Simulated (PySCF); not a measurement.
# C5H9FO: runs on many settings, part 2 of 2

PySCF 2.14.0. Atoms count from 0. The steps go on from the part before.

## 5. J couplings: WP04/def2-SVP

What the job is given:

```
{"job": {"kind": "j", "xc": "WP04", "basis": "def2-SVP"}, "charge": 0, "multiplicity": 1}
F     -1.995155     1.099487    -0.358645
C     -1.971939    -0.154880     0.199678
C     -0.537656    -0.677392     0.351589
C      0.292952    -0.513358    -0.939364
C      1.581301     0.147764    -0.446829
C      1.078383     0.892386     0.788248
O      0.150263     0.006736     1.384211
H     -2.448803    -0.074778     1.180375
H     -2.552843    -0.805733    -0.461461
H     -0.616313    -1.727129     0.662298
H     -0.226968     0.148290    -1.632124
H      0.468465    -1.468058    -1.429988
H      2.310339    -0.607779    -0.152124
H      2.028078     0.809706    -1.183851
H      1.850773     1.104965     1.527271
H      0.581525     1.828717     0.499307
```

With the program's defaults for keys left out, this is: WP04/def2-SVP indirect spin-spin coupling, non-relativistic, gas phase.

Output:

```text
coarse grid: 13184 points
cycle   1  E = -378.6142490707  dE =  7.286e-01  |g| = 1.034e+00  |ddm| = 4.226e+00
cycle   2  E = -378.2831483959  dE =  3.311e-01  |g| = 1.692e+00  |ddm| = 2.867e+00
cycle   3  E = -378.8104909509  dE = -5.273e-01  |g| = 1.607e-01  |ddm| = 2.109e+00
cycle   4  E = -378.8153456154  dE = -4.855e-03  |g| = 7.128e-02  |ddm| = 2.094e-01
cycle   5  E = -378.8164277661  dE = -1.082e-03  |g| = 1.688e-02  |ddm| = 7.776e-02
cycle   6  E = -378.8164776549  dE = -4.989e-05  |g| = 6.269e-03  |ddm| = 1.938e-02
cycle   7  E = -378.8164855749  dE = -7.920e-06  |g| = 6.947e-04  |ddm| = 6.108e-03
final grid: 127200 points
cycle   8  E = -378.9017982622  dE = -7.210e-05  |g| = 1.070e-02  |ddm| = 5.019e-02
cycle   9  E = -378.9017665074  dE =  3.175e-05  |g| = 1.671e-02  |ddm| = 2.221e-02
cycle  10  E = -378.9018234025  dE = -5.690e-05  |g| = 1.490e-03  |ddm| = 1.366e-02
cycle  11  E = -378.9018238842  dE = -4.818e-07  |g| = 2.712e-04  |ddm| = 1.922e-03
cycle  12  E = -378.9018238966  dE = -1.236e-08  |g| = 1.078e-04  |ddm| = 3.361e-04
cycle  13  E = -378.9018238984  dE = -1.797e-09  |g| = 3.558e-05  |ddm| = 1.122e-04
cycle  14  E = -378.9018238986  dE = -2.156e-10  |g| = 6.957e-06  |ddm| = 3.910e-05
converged SCF energy = -378.9018238986

Indirect spin-spin couplings (Hz)
  i      j    bonds     total        FC       PSO       DSO        SD
  0 F    1 C    1   -297.728  -340.711    24.090     0.880    18.013
  0 F    2 C    2     36.696    33.888     0.935     0.112     1.760
  0 F    3 C    3     15.491    16.683    -1.331     0.126     0.013
  0 F    4 C    4      0.326     0.423    -0.011    -0.066    -0.020
  0 F    5 C    4      2.718     2.775    -0.048     0.075    -0.084
  0 F    6 O    3      0.209     0.053     0.034    -0.003     0.125
  0 F    7 H    2     61.012    56.242     8.772    -0.914    -3.089
  0 F    8 H    2     57.966    52.920     9.058    -0.949    -3.063
  0 F    9 H    3     37.596    39.373     0.346    -1.881    -0.241
  0 F   11 H    4      2.146     2.340     1.049    -1.049    -0.194
  0 F   12 H    5      1.470     1.860     0.845    -1.197    -0.038
  0 F   14 H    5      0.402     0.741     0.687    -1.021    -0.006
  0 F   15 H    5      3.103     3.108    -1.572     1.400     0.167
  1 C    2 C    1    101.226   102.055    -1.141     0.311         -
  1 C    3 C    2     -2.903    -2.879    -0.072     0.047         -
  1 C    4 C    3      0.530     0.527     0.052    -0.049         -
  1 C    5 C    3     -0.091    -0.070     0.006    -0.028         -
  1 C    6 O    2     -6.640    -6.828     0.215    -0.027         -
  1 C    7 H    1    225.553   225.002    -0.527     1.078         -
  1 C    8 H    1    211.441   210.834    -0.459     1.066         -
  1 C    9 H    2      6.007     5.920    -0.019     0.106         -
  1 C   10 H    3      6.192     6.115    -0.195     0.272         -
  1 C   11 H    3      1.738     1.801     0.096    -0.159         -
  1 C   12 H    4     -0.283    -0.196     0.235    -0.322         -
  1 C   13 H    4     -0.495    -0.417     0.197    -0.275         -
  1 C   14 H    4     -0.429    -0.306     0.246    -0.369         -
  1 C   15 H    4      0.647     0.659    -0.040     0.027         -
  2 C    3 C    1     85.444    85.774    -0.628     0.298         -
  2 C    4 C    2     -1.840    -1.767    -0.132     0.058         -
  2 C    5 C    2      0.156     0.406    -0.276     0.027         -
  2 C    6 O    1     22.099    22.302    -0.032    -0.171         -
  2 C    7 H    2     -6.701    -6.635    -0.134     0.068         -
  2 C    8 H    2      0.945     0.981    -0.107     0.071         -
  2 C    9 H    1    213.733   212.738    -0.277     1.272         -
  2 C   10 H    2     -8.098    -8.128    -0.093     0.122         -
  2 C   11 H    2     -3.315    -3.282    -0.078     0.046         -
  2 C   12 H    3      0.142     0.165     0.025    -0.048         -
  2 C   13 H    3      6.473     6.590     0.259    -0.376         -
  2 C   14 H    3      9.873    10.074     0.331    -0.532         -
  2 C   15 H    3     -0.677    -0.585    -0.046    -0.046         -
  3 C    4 C    1     85.544    85.726    -0.427     0.244         -
  3 C    5 C    2     -1.624    -1.549    -0.131     0.057         -
  3 C    6 O    2     -1.056    -1.275     0.232    -0.012         -
  3 C    7 H    3      4.853     4.987     0.274    -0.407         -
  3 C    8 H    3      0.385     0.289     0.044     0.052         -
  3 C    9 H    2     -5.694    -5.627    -0.040    -0.027         -
  3 C   10 H    1    184.778   183.304     0.429     1.045         -
  3 C   11 H    1    192.809   191.323     0.538     0.948         -
  3 C   12 H    2     -7.450    -7.422     0.037    -0.064         -
  3 C   13 H    2     -5.216    -5.211     0.109    -0.115         -
  3 C   14 H    3      6.624     6.751     0.336    -0.463         -
  3 C   15 H    3      1.227     1.199     0.010     0.018         -
  4 C    5 C    1     85.317    85.761    -0.697     0.253         -
  4 C    6 O    2     -1.929    -2.394     0.480    -0.015         -
  4 C    7 H    4      0.653     0.737     0.265    -0.350         -
  4 C    9 H    3      1.186     1.255     0.162    -0.230         -
  4 C   10 H    2     -7.719    -7.706     0.014    -0.027         -
  4 C   11 H    2     -6.707    -6.712     0.126    -0.120         -
  4 C   12 H    1    184.005   182.531     0.541     0.933         -
  4 C   13 H    1    192.882   191.449     0.538     0.895         -
  4 C   14 H    2     -4.792    -4.714     0.072    -0.150         -
  4 C   15 H    2     -3.316    -3.219    -0.043    -0.054         -
  5 C    6 O    1     21.354    21.959    -0.454    -0.151         -
  5 C    9 H    3      4.681     4.869     0.306    -0.494         -
  5 C   10 H    3      0.272     0.335    -0.032    -0.031         -
  5 C   11 H    3      6.258     6.380     0.309    -0.430         -
  5 C   12 H    2     -8.353    -8.243    -0.072    -0.037         -
  5 C   13 H    2     -2.874    -2.864     0.069    -0.079         -
  5 C   14 H    1    219.642   218.835    -0.198     1.004         -
  5 C   15 H    1    203.934   203.054    -0.202     1.081         -
  6 O    7 H    3     -1.881    -1.754    -0.017    -0.110         -
  6 O    8 H    3     -6.783    -6.986    -0.028     0.231         -
  6 O    9 H    2    -11.208   -10.791    -0.412    -0.004         -
  6 O   10 H    3      0.214     0.256    -0.202     0.160         -
  6 O   11 H    3     -1.863    -1.930    -0.141     0.208         -
  6 O   12 H    3      0.111     0.090    -0.005     0.026         -
  6 O   13 H    3     -4.194    -4.360    -0.102     0.268         -
  6 O   14 H    2    -12.825   -12.274    -0.582     0.032         -
  6 O   15 H    2     -4.353    -4.074    -0.331     0.052         -
  7 H    8 H    2    -10.570   -10.036     1.644    -2.178         -
  7 H    9 H    3      0.553     0.508     0.266    -0.221         -
  7 H   10 H    4     -0.727    -0.147     1.145    -1.725         -
  7 H   11 H    4     -1.059    -0.544     1.165    -1.680         -
  7 H   12 H    5     -0.437    -0.027     0.964    -1.374         -
  7 H   14 H    5     -0.247     0.129     0.794    -1.170         -
  7 H   15 H    5     -0.151     0.006     0.204    -0.361         -
  8 H    9 H    3      0.644     0.423    -0.044     0.266         -
  8 H   12 H    5     -0.364    -0.014     0.866    -1.216         -
  8 H   13 H    5     -0.286     0.056     0.815    -1.156         -
  8 H   15 H    5     -0.387     0.065     0.858    -1.309         -
  9 H   10 H    3      4.659     5.365     1.365    -2.071         -
  9 H   11 H    3      5.509     5.216    -0.370     0.663         -
  9 H   12 H    4     -0.164    -0.095     0.089    -0.158         -
  9 H   13 H    4     -1.190    -0.573     1.343    -1.960         -
  9 H   14 H    4     -1.234    -0.639     1.229    -1.824         -
  9 H   15 H    4     -0.815    -0.055     1.511    -2.270         -
 10 H   11 H    2    -13.994   -13.653     1.633    -1.974         -
 10 H   12 H    3      7.824     8.640     1.647    -2.464         -
 10 H   13 H    3      5.291     5.090    -0.232     0.433         -
 10 H   14 H    4     -1.068    -0.454     1.263    -1.878         -
 11 H   12 H    3      5.967     5.826    -0.124     0.265         -
 11 H   13 H    3      0.082     0.518     0.893    -1.328         -
 11 H   15 H    4     -0.969    -0.365     1.319    -1.924         -
 12 H   13 H    2    -13.056   -12.585     1.845    -2.316         -
 12 H   14 H    3      4.558     4.488     0.002     0.067         -
 12 H   15 H    3      7.964     8.875     1.728    -2.640         -
 13 H   14 H    3      0.022     0.380     0.785    -1.142         -
 13 H   15 H    3      2.430     2.300    -0.045     0.175         -
 14 H   15 H    2    -10.143    -9.674     1.585    -2.054         -
```

Wall time 23 s (1 thread of Arm Neoverse V1, shared host); peak memory 0.77 GiB.

The basis is not made for couplings: without tight functions at the nuclei these values are rough.

A choice of the couplings up to four bonds, sorted by the number of bonds; isotopes 13C, 19F, 1H, 17O:

```tsv
pair	bonds	J (Hz)	Fermi contact (Hz)	dihedral (°)
F0–C1	1	-297.7	-340.7	–
C1–H7	1	225.6	225.0	–
C5–H14	1	219.6	218.8	–
C2–H9	1	213.7	212.7	–
C1–H8	1	211.4	210.8	–
C5–H15	1	203.9	203.1	–
C4–H13	1	192.9	191.4	–
C3–H11	1	192.8	191.3	–
C3–H10	1	184.8	183.3	–
F0–H7	2	61.0	56.2	–
F0–H8	2	58.0	52.9	–
F0–C2	2	36.7	33.9	–
H10–H11	2	-14.0	-13.7	–
H12–H13	2	-13.1	-12.6	–
O6–H14	2	-12.8	-12.3	–
O6–H9	2	-11.2	-10.8	–
H7–H8	2	-10.6	-10.0	–
H14–H15	2	-10.1	-9.7	–
F0–H9	3	37.6	39.4	-172
F0–C3	3	15.5	16.7	-49
C2–H14	3	9.9	10.1	-158
H12–H15	3	8.0	8.9	164
H10–H12	3	7.8	8.6	-154
O6–H8	3	-6.8	-7.0	-169
C3–H14	3	6.6	6.8	156
C2–H13	3	6.5	6.6	-148
C5–H11	3	6.3	6.4	-148
F0–C5	4	2.7	2.8	–
F0–H11	4	2.1	2.3	–
H9–H14	4	-1.2	-0.6	–
H9–H13	4	-1.2	-0.6	–
H10–H14	4	-1.1	-0.5	–
H7–H11	4	-1.1	-0.5	–
```

The spin-dipole term was solved for some atoms only; pairs without it lack that part.

The response was solved for the nuclei of C, F, H alone, so couplings that need other nuclei can be missing.

Quadrupole couplings from the field gradients of the same density:

```tsv
atom	isotope	eQq/h (MHz)	η
O6	17O	11.9	0.96
```

Shifts (WP04/IGLO-II, unscaled) and these couplings together give the proton spectrum at 300 MHz below.

1H NMR δ 4.80 (ddd, J = 61.0, 10.6, 1.1 Hz, 1H), 4.31 (dd, J = 58.0, 10.6 Hz, 1H), 4.05 (m, 1H), 3.91 (m, 1H), 3.84 (m, 1H), 2.34 (m, 1H), 1.84 (m, 1H), 1.83 (m, 1H), 1.82 (m, 1H).

## 6. NMR shieldings: LDA/ANO-RCC-VDZP

Same as in step 5 but for these lines:

```diff
@@ -1,2 +1,2 @@
-{"job": {"kind": "j", "xc": "WP04", "basis": "def2-SVP"}, "charge": 0, "multiplicity": 1}
+{"job": {"kind": "nmr", "xc": "LDA", "basis": "ANO-RCC-VDZP", "pop": true}, "charge": 0, "multiplicity": 1}
 F     -1.995155     1.099487    -0.358645
```

With the program's defaults for keys left out, this is: GIAO LDA/ANO-RCC-VDZP NMR shielding, non-relativistic, gas phase.

Output:

```text
coarse grid: 13184 points
cycle   1  E = -367.9841793721  dE =  7.169e-01  |g| = 7.615e-01  |ddm| = 5.459e+00
cycle   2  E = -367.5901042368  dE =  3.941e-01  |g| = 1.592e+00  |ddm| = 2.997e+00
cycle   3  E = -368.1051828608  dE = -5.151e-01  |g| = 2.074e-01  |ddm| = 2.316e+00
cycle   4  E = -368.1131185912  dE = -7.936e-03  |g| = 8.748e-02  |ddm| = 2.753e-01
cycle   5  E = -368.1146365837  dE = -1.518e-03  |g| = 2.356e-02  |ddm| = 1.032e-01
cycle   6  E = -368.1147305815  dE = -9.400e-05  |g| = 1.053e-02  |ddm| = 2.589e-02
cycle   7  E = -368.1147519359  dE = -2.135e-05  |g| = 1.444e-03  |ddm| = 8.731e-03
cycle   8  E = -368.1147522644  dE = -3.285e-07  |g| = 5.672e-04  |ddm| = 1.602e-03
final grid: 127200 points
cycle   9  E = -368.1141502094  dE = -5.927e-05  |g| = 5.457e-03  |ddm| = 5.090e-02
cycle  10  E = -368.1141372957  dE =  1.291e-05  |g| = 9.489e-03  |ddm| = 1.349e-02
cycle  11  E = -368.1141569258  dE = -1.963e-05  |g| = 1.305e-03  |ddm| = 8.780e-03
cycle  12  E = -368.1141572407  dE = -3.149e-07  |g| = 3.776e-04  |ddm| = 1.723e-03
cycle  13  E = -368.1141572687  dE = -2.799e-08  |g| = 6.824e-05  |ddm| = 4.019e-04
cycle  14  E = -368.1141572695  dE = -7.933e-10  |g| = 2.854e-05  |ddm| = 8.712e-05
converged SCF energy = -368.1141572695

GIAO shielding tensors (ppm)
atom      isotropic    diamagn.    paramagn.     s11        s22        s33       span
  0 F      437.893     473.010     -35.118    386.140    437.256    490.282    104.142
  1 C       93.115     238.333    -145.218     59.240     81.413    138.691     79.452
  2 C      101.115     243.129    -142.014     63.446     96.336    143.563     80.117
  3 C      161.966     244.226     -82.260    129.243    173.265    183.391     54.148
  4 C      156.447     241.364     -84.917    130.295    165.071    173.974     43.679
  5 C      112.767     241.547    -128.780     73.090    102.233    162.977     89.886
  6 O      252.643     392.296    -139.652    173.427    251.069    333.434    160.007
  7 H       26.249      28.271      -2.023     21.892     26.507     30.347      8.456
  8 H       26.643      28.383      -1.740     22.461     26.556     30.912      8.451
  9 H       26.728      30.249      -3.521     23.213     25.332     31.638      8.424
 10 H       28.895      31.742      -2.847     23.684     28.845     34.157     10.473
 11 H       29.275      29.977      -0.702     24.638     27.051     36.135     11.496
 12 H       29.360      29.268       0.092     24.004     27.408     36.669     12.665
 13 H       29.175      28.846       0.329     25.073     26.601     35.852     10.779
 14 H       26.965      28.608      -1.643     22.710     25.623     32.563      9.853
 15 H       27.167      30.780      -3.613     22.648     25.837     33.016     10.368
```

Wall time 78 s (1 thread of Arm Neoverse V1, shared host); peak memory 0.65 GiB.

Key values: δ C1 93.9, C2 85.9, C5 74.2, C4 30.5, H7 5.07, H8 4.68 ppm.

## 7. Side by side: NMR shifts

Shifts (ppm) of some atoms, chosen among heavy atoms and hydrogens apart, with basis size and wall time:

```tsv
run	C1	C4	C3	H9	H14	F0	O6	functions	time
WP04/IGLO-II	92.0	33.3	29.9	4.05	3.91	-244.6	77.9	208	27 s
LDA/ANO-RCC-VDZP	93.9	30.5	25.0	4.59	4.36	-295.3	85.4	143	78 s
```

## 8. Summary of results

The summary covers parts 1 to 2.

```
                                     quantity                                                     value
        13C shifts against TMS (WP04/IGLO-II)                          92.0, 85.9, 75.4, 33.3, 29.9 ppm
         1H shifts against TMS (WP04/IGLO-II)  4.80, 4.31, 4.05, 3.91, 3.84, 2.34, 1.84, 1.83, 1.82 ppm
      19F shifts against CFCl3 (WP04/IGLO-II)                                                -244.6 ppm
        17O shifts against H2O (WP04/IGLO-II)                                                  77.9 ppm
             lowest singlet (B97-D/def2-SVPD)                               5.92 eV (209 nm), f = 0.016
     brightest single state of those computed                               state 2, 6.55 eV, f = 0.016
largest coupling of the table (WP04/def2-SVP)                                  1J(F,C) F0–C1, -297.7 Hz
                     range of the shift of F0                                      -295.3 to -244.6 ppm
                property runs in this session           5, of which 1 failed and 0 gave unsound results
```

What this shows: Single values in the summary come from the first run of each kind that ended normally (WP04/IGLO-II; B97-D/def2-SVPD; WP04/def2-SVP), which need not be the best level. At WP04/IGLO-II: The widest tensor belongs to O6: span 153 ppm, with a paramagnetic part of -153 ppm. The first singlet state (HOMO→LUMO 1.00) lies at 5.92 eV and is weak; of the 3 states computed, the strongest absorption comes from state 2 at 6.55 eV. States above −ε(HOMO) lie where TDDFT describes them poorly and they hang on the basis; the brightest is among them. In the run at WP04/def2-SVP, the largest coupling of the table is F0–C1, -297.7 Hz, of which the Fermi-contact term gives -340.7 Hz. Couplings across rotatable bonds belong to this one conformer; where others are populated, the observed values are averages. In ppm, F0 moves most: its shift spreads over 50.7 ppm, from -295.3 (LDA/ANO-RCC-VDZP) to -244.6 (WP04/IGLO-II). Most of that comes from the computed reference, not from the atom's own shielding. Couplings from bases without tight functions are rough.
